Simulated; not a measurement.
# HfTa3: which structure is lowest, part 2 of 4

Which of 2 starting structures gives the lowest energy for HfTa3? Each is relaxed alike.

DFT PBE, scalar-relativistic, plane waves, PAW.

### Step 4. The relaxation (candidate A)

File input.yaml:

```yaml
crystal:
  lattice:
    - [4.2898787504, 0.0, 0.0]
    - [0.0, 4.2898787504, 0.0]
    - [0.0, 0.0, 4.2898787504]
  atoms:
    - { symbol: Hf, position: [0.0, 0.0, 0.0] }
    - { symbol: Ta, position: [0.0, 0.5, 0.5] }
    - { symbol: Ta, position: [0.5, 0.0, 0.5] }
    - { symbol: Ta, position: [0.5, 0.5, 0.0] }
basis:
  ecutwfc: 420
kpoints:
  mp_grid: { grid: [12, 12, 12] }
hamiltonian:
  xc: pbe
scf:
  occupations: { method: gaussian, width: 0.1 }
output:
  forces: true
  stress: true
  eigenvalues: true
relax:
  adjacent_minimum: "off"
  f_tol: 0.01
  max_steps: 80
  cell: { stress_tol: 0.05 }
```

On the command line:

```sh
> dft run input.yaml --threads 1 --pin off --max-ram 2560MiB --backend cpu --events-out ev --progress --plain --runs-dir out
```

What it wrote:

```text
Warning: RAYON_NUM_THREADS=1 ignored (pool sized by the plan → 1); use --threads N
Engine: dft, aarch64-unknown-linux-gnu
Pseudopotentials: kind: paw
Pseudopotential: Hf, paw, valence charge 26, recommended cutoff 420 eV (normal), Hf.paw
Pseudopotential: Ta, paw, valence charge 13, recommended cutoff 420 eV (normal), Ta.paw
Functional definition: PBE
  parameter kappa = 0.804
  parameter beta = 0.06672455060314922
  exchange = pbe_x(kappa = kappa, mu = beta*pi^2/3)
  correlation = pbe_c(beta = beta)
Crystal: 4 atoms, lattice volume = 78.947 Å³
Basis set: ecut = 420 eV, 1551 PW (Γ), exchange–correlation on 60×60×60 points (8 copies of the dense FFT grid, shifted against one another)
Bands: 39, of which v1, the nominal top of the filled ones, is band 33 counted from 1 (32 counted from 0)
Symmetry: 48 space group operations
Space group: Pm-3m (ITA 221), of the structure as read, at distance tolerance 4.3e-5 Å
k-points: 84 of 1728
Non-local potential: Hf, projectors of the file, l = 0: 3, l = 1: 2, l = 2: 2, l = 3: 3
Non-local potential: Ta, projectors of the file, l = 0: 3, l = 1: 2, l = 2: 2, l = 3: 1
PAW form: soft (Blöchl's): semilocal exchange-correlation on the pseudo side does not see the compensation charge
PAW one-centre angular grid: Hf, 590 points (default); XC on 64 Gauss nodes
PAW one-centre angular grid: Ta, 590 points (default); XC on 64 Gauss nodes
Initial density: superposition of atomic densities (neutral atoms: chi_scale 0, normalization atom), corrected by the library's trained network
Initial wavefunctions: pseudopotential atomic-orbital guess
Functional: x = pbe(κ = 0.804, μ = 0.2195149727645171), c = pbe(β = 0.06672455060314922)
SCF iter   1: F=—  HF=-45517.163912 eV  |F-HF|=—  |Δ(HF+E_count)|=         —  Δρ=3.57e-3  dr2=4.94e-3  ethr=1.77e-3  ⟨swp⟩=4.2  Hψ=12449  notcnv=0
preconditioner: auto → Kerker (q_TF=auto, 2.641 Å⁻¹)  [metal: Δε(μ)=0.012 eV  Ē_g=7.628 eV  σ=0.100 eV  W_gap=0.07  n_scr=26 (ndim 8)  ℏωp=24.0 eV  f_vac=0.000  D(μ)=4.57/eV (n_scr^D=32)]
SCF iter   2: F=—  HF=-45517.164505 eV  |F-HF|=—  |Δ(HF+E_count)|=   5.93e-4  Δρ=2.08e-3  dr2=1.76e-3  ethr=7.61e-6  ⟨swp⟩=1.7  Hψ=4589  notcnv=0
SCF iter   3: F=—  HF=-45517.165009 eV  |F-HF|=—  |Δ(HF+E_count)|=   5.04e-4  Δρ=3.32e-4  dr2=6.50e-5  ethr=2.71e-6  ⟨swp⟩=2.0  Hψ=4555  notcnv=0
SCF iter   4: F=—  HF=-45517.164929 eV  |F-HF|=—  |Δ(HF+E_count)|=   8.05e-5  Δρ=1.82e-4  dr2=1.96e-5  ethr=1.00e-7  ⟨swp⟩=2.0  Hψ=5656  notcnv=0
SCF iter   5: F=—  HF=-45517.165056 eV  |F-HF|=—  |Δ(HF+E_count)|=   1.27e-4  Δρ=5.96e-5  dr2=1.48e-6  ethr=3.01e-8  ⟨swp⟩=2.0  Hψ=4523  notcnv=0
SCF iter   6: F=-45517.165056 eV  HF=-45517.165056 eV  |F-HF|=1.11e-8  |Δ(HF+E_count)|=   3.40e-7  Δρ=8.20e-6  dr2=3.80e-8  ethr=1.54e-10  ⟨swp⟩=5.3  Hψ=15522  notcnv=0
SCF 1 converged in 6 iterations: F = -45517.165056 eV  dr2 = 3.80e-8
relax step   1: F+E_penalty+E_count = -45517.16505605 eV  Δ(F+E_penalty+E_count) = +0.000e0 eV  max|allowed force component| = 2.380e-29 eV/Å  Δτ_max = 0.0000 Å  P = -1.189 GPa  Ω = 78.947 Å³  (6 SCF iters, dr2 threshold 1.00e-7 eV, accepted)
Crystal: 4 atoms, lattice volume = 76.799 Å³
Basis set: ecut = 420 eV, 1503 PW (Γ), exchange–correlation on 60×60×60 points (8 copies of the dense FFT grid, shifted against one another)
Initial density: handed on by an earlier stage of this run
Initial wavefunctions: those handed on with the density
iter 1 solved again at ethr=1.23e-6 eV; its pass at ethr=3.10e-3 eV (dr2=7.98e-4 eV) is discarded
SCF iter   1: F=—  HF=-45517.151166 eV  |F-HF|=—  |Δ(HF+E_count)|=         —  Δρ=9.01e-4  dr2=8.47e-4  ethr=1.23e-6  ⟨swp⟩=2.1  Hψ=17690  notcnv=0
preconditioner: auto → Kerker (q_TF=auto, 2.653 Å⁻¹)  [metal: Δε(μ)=0.013 eV  Ē_g=7.656 eV  σ=0.100 eV  W_gap=0.07  n_scr=26 (ndim 8)  ℏωp=24.3 eV  f_vac=0.000  D(μ)=4.42/eV (n_scr^D=32)]
SCF iter   2: F=—  HF=-45517.151122 eV  |F-HF|=—  |Δ(HF+E_count)|=   4.38e-5  Δρ=4.94e-4  dr2=2.17e-4  ethr=1.23e-6  ⟨swp⟩=1.7  Hψ=3517  notcnv=0
SCF iter   3: F=—  HF=-45517.151210 eV  |F-HF|=—  |Δ(HF+E_count)|=   8.73e-5  Δρ=8.96e-5  dr2=5.43e-6  ethr=3.34e-7  ⟨swp⟩=2.0  Hψ=5672  notcnv=0
SCF iter   4: F=—  HF=-45517.151209 eV  |F-HF|=—  |Δ(HF+E_count)|=   9.42e-7  Δρ=1.60e-5  dr2=1.81e-7  ethr=6.15e-10  ⟨swp⟩=4.0  Hψ=15822  notcnv=0
SCF iter   5: F=—  HF=-45517.151209 eV  |F-HF|=—  |Δ(HF+E_count)|=   8.20e-8  Δρ=2.08e-5  dr2=3.83e-7  ethr=2.78e-10  ⟨swp⟩=4.7  Hψ=11823  notcnv=0
SCF iter   6: F=-45517.151209 eV  HF=-45517.151209 eV  |F-HF|=7.47e-9  |Δ(HF+E_count)|=   2.51e-7  Δρ=4.67e-6  dr2=1.43e-8  ethr=2.78e-10  ⟨swp⟩=4.0  Hψ=10108  notcnv=0
SCF 2 converged in 6 iterations: F = -45517.151209 eV  dr2 = 1.43e-8
relax step   2: F+E_penalty+E_count = -45517.15120864 eV  Δ(F+E_penalty+E_count) = +1.385e-2 eV  max|allowed force component| = 9.795e-30 eV/Å  Δτ_max = 0.0000 Å  P = +3.468 GPa  Ω = 76.799 Å³  energy of the carried Pulay correction = +7.630e-4 eV  (6 SCF iters, dr2 threshold 4.00e-7 eV, rejected (line search))
Crystal: 4 atoms, lattice volume = 78.387 Å³
iter 1 solved again at ethr=7.47e-7 eV; its pass at ethr=3.10e-3 eV (dr2=4.85e-4 eV) is discarded
SCF iter   1: F=—  HF=-45517.167316 eV  |F-HF|=—  |Δ(HF+E_count)|=         —  Δρ=6.67e-4  dr2=4.86e-4  ethr=7.47e-7  ⟨swp⟩=2.4  Hψ=18046  notcnv=0
preconditioner: auto → Kerker (q_TF=auto, 2.644 Å⁻¹)  [metal: Δε(μ)=0.022 eV  Ē_g=7.626 eV  σ=0.100 eV  W_gap=0.12  n_scr=26 (ndim 8)  ℏωp=24.1 eV  f_vac=0.000  D(μ)=4.51/eV (n_scr^D=32)]
SCF iter   2: F=—  HF=-45517.167288 eV  |F-HF|=—  |Δ(HF+E_count)|=   2.81e-5  Δρ=3.66e-4  dr2=1.21e-4  ethr=7.47e-7  ⟨swp⟩=1.7  Hψ=3518  notcnv=0
SCF iter   3: F=—  HF=-45517.167276 eV  |F-HF|=—  |Δ(HF+E_count)|=   1.22e-5  Δρ=6.73e-5  dr2=3.57e-6  ethr=1.86e-7  ⟨swp⟩=2.0  Hψ=3968  notcnv=0
SCF iter   4: F=—  HF=-45517.167399 eV  |F-HF|=—  |Δ(HF+E_count)|=   1.23e-4  Δρ=1.49e-5  dr2=1.73e-7  ethr=5.49e-9  ⟨swp⟩=2.0  Hψ=5735  notcnv=0
SCF iter   5: F=—  HF=-45517.167399 eV  |F-HF|=—  |Δ(HF+E_count)|=   1.12e-7  Δρ=1.29e-5  dr2=1.46e-7  ethr=2.66e-10  ⟨swp⟩=2.0  Hψ=5744  notcnv=0
SCF iter   6: F=—  HF=-45517.167399 eV  |F-HF|=—  |Δ(HF+E_count)|=   1.21e-7  Δρ=2.90e-6  dr2=9.43e-9  ethr=2.25e-10  ⟨swp⟩=2.0  Hψ=5740  notcnv=0
SCF iter   7: F=—  HF=-45517.167399 eV  |F-HF|=—  |Δ(HF+E_count)|=   1.04e-8  Δρ=1.12e-6  dr2=1.42e-9  ethr=1.45e-11  ⟨swp⟩=2.0  Hψ=5414  notcnv=0
SCF iter   8: F=—  HF=-45517.167399 eV  |F-HF|=—  |Δ(HF+E_count)|=  1.24e-10  Δρ=3.31e-7  dr2=9.27e-11  ethr=2.19e-12  ⟨swp⟩=2.0  Hψ=5471  notcnv=0
SCF iter   9: F=-45517.167399 eV  HF=-45517.167399 eV  |F-HF|=0.00e0  |Δ(HF+E_count)|=  2.18e-11  Δρ=5.19e-8  dr2=2.40e-12  ethr=1.00e-12  ⟨swp⟩=4.0  Hψ=9934  notcnv=0
SCF 3 converged in 9 iterations: F = -45517.167399 eV  dr2 = 2.40e-12
relax step   3: F+E_penalty+E_count = -45517.16739875 eV  Δ(F+E_penalty+E_count) = -2.343e-3 eV  max|allowed force component| = 8.875e-30 eV/Å  Δτ_max = 0.0000 Å  P = -0.032 GPa  Ω = 78.387 Å³  energy of the carried Pulay correction = +1.969e-4 eV  (9 SCF iters, accepted)
Initial wavefunctions: pseudopotential atomic-orbital guess (no wavefunctions were taken with the density)
iter 1 solved again at ethr=2.43e-9 eV; its pass at ethr=3.10e-3 eV (dr2=1.58e-6 eV) is discarded
SCF iter   1: F=—  HF=-45517.167089 eV  |F-HF|=—  |Δ(HF+E_count)|=         —  Δρ=1.22e-5  dr2=1.37e-8  ethr=2.43e-9  ⟨swp⟩=4.0  Hψ=22612  notcnv=0
preconditioner: auto → Kerker (q_TF=auto, 2.644 Å⁻¹)  [metal: Δε(μ)=0.024 eV  Ē_g=7.626 eV  σ=0.100 eV  W_gap=0.13  n_scr=26 (ndim 8)  ℏωp=24.1 eV  f_vac=0.000  D(μ)=4.53/eV (n_scr^D=32)]
SCF iter   2: F=—  HF=-45517.167213 eV  |F-HF|=—  |Δ(HF+E_count)|=   1.24e-4  Δρ=6.82e-6  dr2=1.11e-8  ethr=2.11e-11  ⟨swp⟩=2.0  Hψ=5805  notcnv=0
SCF iter   3: F=—  HF=-45517.167213 eV  |F-HF|=—  |Δ(HF+E_count)|=   1.11e-9  Δρ=3.98e-6  dr2=2.02e-9  ethr=1.70e-11  ⟨swp⟩=2.0  Hψ=4839  notcnv=0
SCF iter   4: F=—  HF=-45517.167213 eV  |F-HF|=—  |Δ(HF+E_count)|=   1.73e-9  Δρ=1.06e-6  dr2=1.47e-10  ethr=3.10e-12  ⟨swp⟩=2.5  Hψ=5328  notcnv=0
SCF iter   5: F=-45517.167213 eV  HF=-45517.167213 eV  |F-HF|=2.91e-11  |Δ(HF+E_count)|=  1.82e-10  Δρ=1.84e-7  dr2=5.85e-12  ethr=1.00e-12  ⟨swp⟩=4.4  Hψ=11436  notcnv=0
SCF 4 converged in 5 iterations: F = -45517.167213 eV  dr2 = 5.85e-12
relax step   4: F+E_penalty+E_count = -45517.16721339 eV  Δ(F+E_penalty+E_count) = +1.854e-4 eV  max|allowed force component| = 6.886e-30 eV/Å  Δτ_max = 0.0000 Å  P = -0.034 GPa  Ω = 78.387 Å³  stress off target by 3.44e-2 GPa  SCF on the basis re-selected at this cell (its energy is not comparable with the rows above)  (5 SCF iters)
basis re-selected at this cell: Δ(F+E_penalty+E_count) = +1.854e-4 eV, ΔP = -0.002 GPa vs the last step (what re-selecting the basis moved, of the pressure what is left beyond the Pulay correction that the steps carried, after the strain that the cell walked since its last selection, with what the two solves' SCF thresholds leave and, on support functions, any second-order correction that the steps lacked; it is no measure of the basis error at this ecutwfc). This SCF's stress stands 3.44e-2 GPa from its target on what of the cell is left free (relax.cell.stress_tol is 5.00e-2 GPa) and its largest allowed force component is 6.89e-30 eV/Å (relax.f_tol is 1.00e-2 eV/Å): within both
SCF converged after 5 iterations
Free energy (F): -45517.167213 eV
Harris-Foulkes:  -45517.167213 eV  (|F-HF|=2.91e-11)
Internal energy: -45517.144577 eV  (E = F + TS)
E sigma→0 (E₀):  -45517.155895 eV
Entropy (-TS):   -0.022636 eV (-5.659 meV/atom)
Fermi energy:    18.661239 eV
--- Per-component energies (eV) ---
  E_band       = -310.535156
  E_kinetic    = 1518.746056
  E_local      = -7435.972917  (includes V_loc(G=0)·N_el)
  E_nonlocal   = -1201.368283
  E_hartree    = 3300.766477
  E_xc         = -954.266236
  E_vxc        = -876.687333  (∫ρ·V_xc dr)
  E_paw        = -32117.215581  (= ΣΔE_a)
  E_vpaw       = 1083.213974  (= ΣTr[D̂ρ^β])
  E_aug_tail   = 0.000451  (compensation charges beyond the density's cutoff)
  E_ewald      = -8627.834545
  E_smearing   = -0.022636  (= −TS)
  E_closure    = -0.000000  (closes the sum)
  Σ components = -45517.167213   (vs F -45517.167213, Δ=0.00e0)
--- Forces (eV/Å), atoms counted from 1 ---
  atom   1  Hf     0.00000000     0.00000000     0.00000000
  atom   2  Ta    -0.00000000    -0.00000000    -0.00000000
  atom   3  Ta    -0.00000000    -0.00000000     0.00000000
  atom   4  Ta     0.00000000    -0.00000000     0.00000000
  max |Σ_I F_I| component: 7.49e-30 eV/Å
--- Stress (GPa, compression-positive) ---
       -0.034401       0.000000      -0.000000
        0.000000      -0.034401      -0.000000
       -0.000000      -0.000000      -0.034401
  P = ⅓ Tr σ = -0.0344 GPa (-0.344 kbar)
--- Band table (eV; the first three rows and the last of 84) ---
  k-point 0: bands = ["-48.9481", "-48.8748", "-48.8748", "-42.7031", "-15.7393", "-15.7393", "-15.7393", "-15.3606", "-15.3606", "-15.3606", "-15.1367", "-15.1367", "-15.1367", "-11.3854", "-11.3854", "-11.3854", "7.3338", "7.3338", "7.3338", "7.3351", "7.3351", "7.3351", "7.3451", "10.7923", "14.5633", "14.5723", "14.5723", "15.6238", "15.6238", "15.6238", "19.3361", "19.3361", "19.3361", "21.4698", "21.4698", "21.4698", "22.2137", "22.2137", "24.1090"]
  k-point 1: bands = ["-48.9469", "-48.8759", "-48.8748", "-42.7031", "-15.7330", "-15.7330", "-15.7295", "-15.3625", "-15.3625", "-15.3614", "-15.1472", "-15.1408", "-15.1408", "-11.3895", "-11.3868", "-11.3868", "7.3333", "7.3338", "7.3338", "7.3347", "7.3350", "7.3350", "7.3449", "10.8825", "14.5919", "14.6418", "14.6505", "15.6678", "15.6849", "15.6849", "19.2373", "19.3879", "19.3879", "21.2076", "21.2215", "21.2215", "22.0934", "22.2416", "23.9212"]
  k-point 2: bands = ["-48.9437", "-48.8791", "-48.8748", "-42.7032", "-15.7149", "-15.7149", "-15.7009", "-15.3688", "-15.3688", "-15.3636", "-15.1778", "-15.1520", "-15.1520", "-11.4005", "-11.3906", "-11.3906", "7.3320", "7.3336", "7.3338", "7.3338", "7.3346", "7.3346", "7.3444", "11.1486", "14.6400", "14.8594", "14.8784", "15.7989", "15.8670", "15.8670", "18.9624", "19.5394", "19.5394", "20.5764", "20.6310", "20.6310", "21.7460", "22.3184", "23.3346"]
  k-point 83: bands = ["-48.8989", "-48.8989", "-48.8989", "-42.7030", "-15.9095", "-15.7121", "-15.7121", "-15.7121", "-15.1587", "-15.1587", "-15.1587", "-15.1432", "-15.1432", "-11.3847", "-11.3847", "-11.3847", "7.3308", "7.3308", "7.3308", "7.3365", "7.3365", "7.3365", "7.3439", "14.2661", "14.2661", "14.2661", "14.4338", "18.8571", "18.8571", "18.8571", "19.1419", "19.1419", "19.1419", "19.1808", "19.3830", "19.3830", "19.3830", "19.4379", "19.4379"]
--- Relaxed structure (3 steps of the walk, 2 accepted, 1 SCFs on fresh bases) ---
  F+E_penalty+E_count = -45517.16721339 eV   max|allowed force component| = 6.886e-30 eV/Å   (the final SCF, on the basis selected at the relaxed cell)
  cell:  # Å, volume = 78.3871 Å³
    - [4.279715300574643, -6.419766481290786e-35, 6.419766481290786e-35]
    - [1.2839532962581572e-34, 4.279715300574643, 6.419766481290786e-35]
    - [6.419766481290786e-35, 6.419766481290786e-35, 4.279715300574643]
  atoms:
    - { symbol: Hf, position: [-1.2068694079709922e-47, 5.901431906818509e-48, -4.2532842571664924e-49] }
    - { symbol: Ta, position: [-3.566804505618035e-48, 0.5, 0.5] }
    - { symbol: Ta, position: [0.5, -7.497105011808609e-48, 0.5] }
    - { symbol: Ta, position: [0.5, 0.5, 4.67466547795125e-48] }
```

Wall time 66 s (1 thread of Arm Neoverse V1, shared host); peak memory 0.48 GiB.

Relaxation path:

| step | E - E(step 1) (eV/cell) | largest force component (eV/Å) | pressure (GPa) | volume (Å³) |
| --- | --- | --- | --- | --- |
| 1 | 0.0000 | 0.0000 | -1.19 | 78.95 |
| 2 | 0.0138 | 0.0000 | 3.47 | 76.80 |
| 3 | -0.0023 | 0.0000 | -0.03 | 78.39 |
| 4 | -0.0022 | 0.0000 | -0.03 | 78.39 |

Step 1 is the start. Step 4 repeats the geometry before it on a plane-wave basis chosen anew for that cell, so its energy need not be comparable with the rows above. Step 2 was tried and not accepted.

|  | before | after | change |
| --- | --- | --- | --- |
| a (Å) | 4.290 | 4.280 | -0.2 % |
| b (Å) | 4.290 | 4.280 | -0.2 % |
| c (Å) | 4.290 | 4.280 | -0.2 % |
| volume (Å³/atom) | 19.74 | 19.60 | -0.7 % |
| shortest distance (Å) | 3.033 | 3.026 | -0.2 % |
| space group (0.01 Å) | Pm-3m | Pm-3m | same |

The run keeps the 48 symmetry operations of the start, so it could not have lowered the symmetry.

### Step 5. A run with other settings

File input.yaml:

```yaml
crystal:
  lattice:
    - [4.2797153006, 0.0, 0.0]
    - [0.0, 4.2797153006, 0.0]
    - [0.0, 0.0, 4.2797153006]
  atoms:
    - { symbol: Hf, position: [0.0, 0.0, 0.0] }
    - { symbol: Ta, position: [0.0, 0.5, 0.5] }
    - { symbol: Ta, position: [0.5, 0.0, 0.5] }
    - { symbol: Ta, position: [0.5, 0.5, 0.0] }
basis:
  ecutwfc: 420
kpoints:
  mp_grid: { grid: [12, 12, 12] }
hamiltonian:
  xc: pbe
scf:
  occupations: { method: fermi_dirac, width: 1.0 }
  max_iter: 75
output:
  forces: true
  eigenvalues: true
  stress: true
```

On the command line:

```sh
> dft run input.yaml --threads 1 --pin off --max-ram 2560MiB --backend cpu --events-out ev --progress --plain --runs-dir out
```

What it wrote, cut to the lines that bear on the results:

```text
Warning: RAYON_NUM_THREADS=1 ignored (pool sized by the plan → 1); use --threads N
band count auto-derived: 55 (N_el = 65.0; filled up to band 33; 39 by the electrons, moments and atoms)
[...]
[... 4 set-up lines as earlier in the session ...]
[...]
Crystal: 4 atoms, lattice volume = 78.387 Å³
[...]
--- Forces (eV/Å), atoms counted from 1 ---
  atom   1  Hf    -0.00000000    -0.00000000    -0.00000000
  atom   2  Ta     0.00000000    -0.00000000     0.00000000
  atom   3  Ta     0.00000000    -0.00000000     0.00000000
  atom   4  Ta    -0.00000000     0.00000000    -0.00000000
[...]
--- Stress (GPa, compression-positive) ---
       12.309889       0.000000       0.000000
        0.000000      12.309889       0.000000
        0.000000       0.000000      12.309889
  P = ⅓ Tr σ = 12.3099 GPa (123.099 kbar)
--- Band table (eV; the first three rows and the last of 84) ---
[...]
```

Run time: 20 s. Hardware: 1 thread of Arm Neoverse V1, shared host; peak memory 0.52 GiB.

### Step 6. A look at that input

This run ends as converged. Convergence says nothing about whether the input makes sense.

Look at the input: scf.occupations.method is fermi_dirac; scf.occupations.width is 1.0. A smearing of this width stands for electrons at many thousands of kelvin; it empties bonding states and fills antibonding ones. A Fermi-Dirac width of 1 eV is an electron temperature of 11600 K.

The way back: set scf.occupations.method to gaussian and scf.occupations.width to 0.1.

| run | ending | energy change | pressure (GPa) | gap (eV) | force (eV/Å) | cycles | time |
| --- | --- | --- | --- | --- | --- | --- | --- |
| step 4 | converged | 0 | 0.0 | 0.00 | 0.00 | - | 66 s |
| altered | converged | -158.5 meV/atom (σ→0) | 12.3 | 0.00 | 0.00 | 8 | 20 s |

Changing the smearing moves the energy by -158.5 meV/atom (σ→0 values), and the pressure goes from 0.0 to 12.3 GPa.

### Step 7. Candidate B: ReO3 type (Pm-3m, No. 221)

The structure is cubic, space group Pm-3m (No. 221). Conventional cell: a = 4.447 Å, b = 4.447 Å, c = 4.447 Å, α = 90.00°, β = 90.00°, γ = 90.00°. Hf (site symmetry m-3m) has 6 Ta at 2.22 Å as nearest neighbours. Around Ta (site symmetry 4/mmm) lie 2 Hf at 2.22 Å.

```xyz
4
Lattice="4.4466 0.0000 0.0000 0.0000 4.4466 0.0000 0.0000 0.0000 4.4466" Properties=species:S:1:pos:R:3 pbc="T T T"
Hf    0.0000    0.0000    0.0000
Ta    2.2233    0.0000    0.0000
Ta    0.0000    2.2233    0.0000
Ta    0.0000    0.0000    2.2233
```

### Step 8. Quick check of gap, pressure and forces (candidate B)

File input.yaml:

```yaml
crystal:
  lattice:
    - [4.4465774303, 0.0, 0.0]
    - [0.0, 4.4465774303, 0.0]
    - [0.0, 0.0, 4.4465774303]
  atoms:
    - { symbol: Hf, position: [0.0, 0.0, 0.0] }
    - { symbol: Ta, position: [0.5, 0.0, 0.0] }
    - { symbol: Ta, position: [0.0, 0.5, 0.0] }
    - { symbol: Ta, position: [0.0, 0.0, 0.5] }
basis:
  ecutwfc: 420
kpoints:
  mp_grid: { grid: [4, 4, 4] }
hamiltonian:
  xc: pbe
scf:
  occupations: { method: gaussian, width: 0.1 }
  lower_state_search: "off"
output:
  forces: true
  stress: true
  eigenvalues: true
```

On the command line:

```sh
> dft run input.yaml --threads 1 --pin off --max-ram 2560MiB --backend cpu --events-out ev --progress --plain --runs-dir out
```

What it wrote, cut to the lines that bear on the results:

```text
[...]
SCF converged after 8 iterations
Free energy (F): -45502.199825 eV
[...]
E sigma→0 (E₀):  -45502.181888 eV
Entropy (-TS):   -0.035874 eV (-8.968 meV/atom)
Fermi energy:    15.451094 eV
[...]
--- Forces (eV/Å), atoms counted from 1 ---
  atom   1  Hf    -0.00000000     0.00000000    -0.00000000
  atom   2  Ta     0.00000000    -0.00000000    -0.00000000
  atom   3  Ta     0.00000000    -0.00000000     0.00000000
  atom   4  Ta     0.00000000    -0.00000000    -0.00000000
[...]
--- Stress (GPa, compression-positive) ---
       52.342602       0.000000       0.000000
        0.000000      52.342602       0.000000
        0.000000       0.000000      52.342602
  P = ⅓ Tr σ = 52.3426 GPa (523.426 kbar)
--- Band table (eV; the first three rows and the last of 10) ---
[...]
```

It took 2.6 s on 1 thread of Arm Neoverse V1, shared host; peak memory 0.34 GiB.

The probe gives pressure 52.3 GPa, largest force 0.00 eV/Å, gap on this mesh none (metal). With stress or forces this large, a rough relaxation on a coarse mesh goes ahead of the careful one.

(Continued in part 3 of 4.)
